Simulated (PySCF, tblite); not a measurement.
# Ti₂O₄: changes of charge, part 2 of 2

tblite 0.8.0 and PySCF 2.14.0. Atoms count from 0. The steps go on from the part before.

## 14. Single point (Ti₂O₄): r2SCAN-D3(BJ)/ma-def2-SVP in dichloromethane

Geometry: PBE-D3(BJ)/def2-SVP.

The job: settings as JSON, then the geometry in Å.

```
{"job": {"kind": "sp", "xc": "r2SCAN", "basis": "ma-def2-SVP", "d3": "d3bj", "grid": 3, "solvent": "dichloromethane"}, "charge": 0, "multiplicity": 1}
O      1.516360     0.096958    -2.089392
Ti     1.256955    -0.094530    -0.500000
O     -0.160396    -1.226592    -0.181068
Ti    -1.254904     0.095879     0.485683
O     -1.514314    -0.095604     2.075075
O      0.162530     1.227927     0.166806
```

Output:

```text
final grid: 98136 points
cycle   1  E = -1999.5159476863  dE =  1.927e-02  |g| = 3.215e-01  |ddm| = 6.145e-01
cycle   2  E = -1998.5144725462  dE =  1.001e+00  |g| = 2.419e+00  |ddm| = 1.715e+00
cycle   3  E = -1999.5331700822  dE = -1.019e+00  |g| = 1.646e-01  |ddm| = 1.357e+00
cycle   4  E = -1999.5378374752  dE = -4.667e-03  |g| = 5.821e-02  |ddm| = 9.540e-02
cycle   5  E = -1999.5385034263  dE = -6.660e-04  |g| = 1.494e-02  |ddm| = 3.655e-02
cycle   6  E = -1999.5385537601  dE = -5.033e-05  |g| = 3.074e-03  |ddm| = 2.059e-02
cycle   7  E = -1999.5385557207  dE = -1.961e-06  |g| = 2.419e-04  |ddm| = 2.102e-03
cycle   8  E = -1999.5385556908  dE =  2.983e-08  |g| = 4.520e-04  |ddm| = 4.989e-04
cycle   9  E = -1999.5385557318  dE = -4.099e-08  |g| = 7.455e-05  |ddm| = 3.627e-04
cycle  10  E = -1999.5385557329  dE = -1.059e-09  |g| = 2.116e-05  |ddm| = 8.910e-05
converged SCF energy = -1999.5385557329
```

It took 12 s on 1 thread of Intel Xeon 6975P-C, shared host; peak memory 0.61 GiB.

## 15. Single point (Ti₂O₄+ (doublet)): r2SCAN-D3(BJ)/ma-def2-SVP in dichloromethane

Geometry: PBE-D3(BJ)/def2-SVP.

The job: settings as JSON, then the geometry in Å.

```
{"job": {"kind": "sp", "xc": "r2SCAN", "basis": "ma-def2-SVP", "d3": "d3bj", "grid": 3, "solvent": "dichloromethane"}, "charge": 1, "multiplicity": 2}
O      1.427579     0.951900    -1.704827
Ti     1.316875    -0.051656    -0.407970
O     -0.212776    -0.990844    -0.770713
Ti    -1.317703    -0.035987     0.371735
O     -1.467892    -1.025190     1.653888
O      0.241326     0.888647     0.742580
```

Output:

```text
final grid: 98136 points
cycle   1  E = -1999.2215596149  dE =  2.251e-02  |g| = 2.395e-01  |ddm| = 3.564e-01
cycle   2  E = -1998.0223003469  dE =  1.199e+00  |g| = 1.839e+00  |ddm| = 1.291e+00
cycle   3  E = -1999.2395970186  dE = -1.217e+00  |g| = 1.354e-01  |ddm| = 1.019e+00
cycle   4  E = -1999.2403274604  dE = -7.304e-04  |g| = 1.275e-01  |ddm| = 1.316e-01
cycle   5  E = -1999.2469084451  dE = -6.581e-03  |g| = 2.048e-02  |ddm| = 1.001e-01
cycle   6  E = -1999.2470680501  dE = -1.596e-04  |g| = 1.089e-02  |ddm| = 2.951e-02
cycle   7  E = -1999.2471199548  dE = -5.190e-05  |g| = 3.978e-03  |ddm| = 1.133e-02
cycle   8  E = -1999.2471253207  dE = -5.366e-06  |g| = 2.230e-03  |ddm| = 5.473e-03
cycle   9  E = -1999.2471265594  dE = -1.239e-06  |g| = 1.436e-03  |ddm| = 3.079e-03
cycle  10  E = -1999.2471274960  dE = -9.366e-07  |g| = 3.136e-04  |ddm| = 1.451e-03
cycle  11  E = -1999.2471275357  dE = -3.974e-08  |g| = 1.203e-04  |ddm| = 2.504e-04
cycle  12  E = -1999.2471275418  dE = -6.034e-09  |g| = 7.275e-05  |ddm| = 1.186e-04
converged SCF energy = -1999.2471275418
```

Run time: 18 s. Hardware: 1 thread of Intel Xeon 6975P-C, shared host; peak memory 0.61 GiB.

## 16. Changes of charge: r2SCAN-D3(BJ)/ma-def2-SVP

This step combines the energies above: geometries from PBE-D3(BJ)/def2-SVP, zero-point and thermal terms from GFN2-xTB.

The job: settings as JSON, then the geometry in Å.

```
{"job": {"kind": "rx", "dirs": [1], "deep": 3, "geom": {"xc": "PBE", "basis": "def2-SVP", "d3": "d3bj", "grid": 1}, "level": {"xc": "r2SCAN", "basis": "ma-def2-SVP", "d3": "d3bj", "grid": 3, "solvents": ["acetonitrile", "dichloromethane"]}}, "charge": 0, "multiplicity": 1}
O      1.516360     0.096958    -2.089392
Ti     1.256955    -0.094530    -0.500000
O     -0.160396    -1.226592    -0.181068
Ti    -1.254904     0.095879     0.485683
O     -1.514314    -0.095604     2.075075
O      0.162530     1.227927     0.166806
```

Output (the driver's rows laid out field by field):

```text
ionisation and electron attachment, r2SCAN-D3(BJ)/ma-def2-SVP // PBE-D3(BJ)/def2-SVP

row 1
  change                  oxidation
  charge                  1
  multiplicity            2
  vertical_ev             10.0149
  vertical_s2             0.787
  formula                 O4Ti2
  kept                    yes
  pieces                  1
  point_group             C2h
  adiabatic_electronic_ev 9.8046
  adiabatic_ev            9.7758
  free_energy_ev          9.7475
  s2                      0.789
  bonds_moved             1 3 2.705 2.748; 0 1 1.622 1.644; 2 3 1.842 1.854; 1 2 1.842 1.831
  spin_on                 0 O 0.473; 4 O 0.339; 2 O 0.283; 5 O 0.273
  charge_moved            0 O 0.243; 4 O 0.228; 2 O 0.178; 5 O 0.175
  vertical_back_ev        9.4877
  relaxation_parent_ev    0.3169
  relaxation_ion_ev       0.2102
  reorganisation_ev       0.5271
  solution                solvent acetonitrile, absolute_potential_v 7.7079, solvation_parent_kj -114.48, solvation_ion_kj -311.27; solvent dichloromethane, absolute_potential_v 7.873, solvation_parent_kj -99.65, solvation_ion_kj -280.51
```

Run time: 18 min. Hardware: 1 thread of Intel Xeon 6975P-C, shared host; peak memory 0.61 GiB.

Energy taken up on oxidation, or given off on reduction (eV; adiabatic with zero-point energy):

```tsv
change	product	vertical	adiabatic	free energy	reorganisation	⟨S²⟩
oxidation (multiplicity 2)	O4Ti2	10.01	9.78	9.75	0.53	0.79
```


## 17. What came out

What follows sums up all 2 parts.

| quantity | value |
| --- | --- |
| strongest single infrared mode (GFN2-xTB) | 277 cm⁻¹, 180 km/mol |
| zero-point energy (GFN2-xTB) | 7.0 kcal/mol |
| point group | C2h |
| rotational constants (main isotopes) | 6.23, 1.30, 1.24 GHz |
| surface potential, least and greatest | -1.88 V and 7.98 V |
| ionisation energy (r2SCAN-D3(BJ)/ma-def2-SVP) | vertical 10.01 eV, adiabatic 9.78 eV |

What this shows: No mode is imaginary among the 12: a minimum at this level. The strongest single mode, at 277 cm⁻¹, is carried by O2, O5, Ti3, Ti1. GFN2-xTB is a fitted tight-binding method: band positions and strengths are rough. Its intensities can rank the bands wrongly. Relaxing lowered the energy by 0.044 eV in 7 steps; the close pair that moved most is Ti1–Ti3, from 2.658 to 2.705 Å (PBE/def2-SVP). No frequency check was run at this level, so the end point may be a saddle. At r2SCAN/ma-def2-SVP, counted by nearest atom on the grid, the HOMO lies on O0, O4 about 29 % each; O2, O5 about 19 % each, the LUMO on Ti1, Ti3 about 43 % each. At r2SCAN-D3(BJ)/ma-def2-SVP, relaxation with the zero-point term after oxidation moves the energy taken up from 10.01 eV (vertical) to 9.78 eV (adiabatic, with zero-point energy).
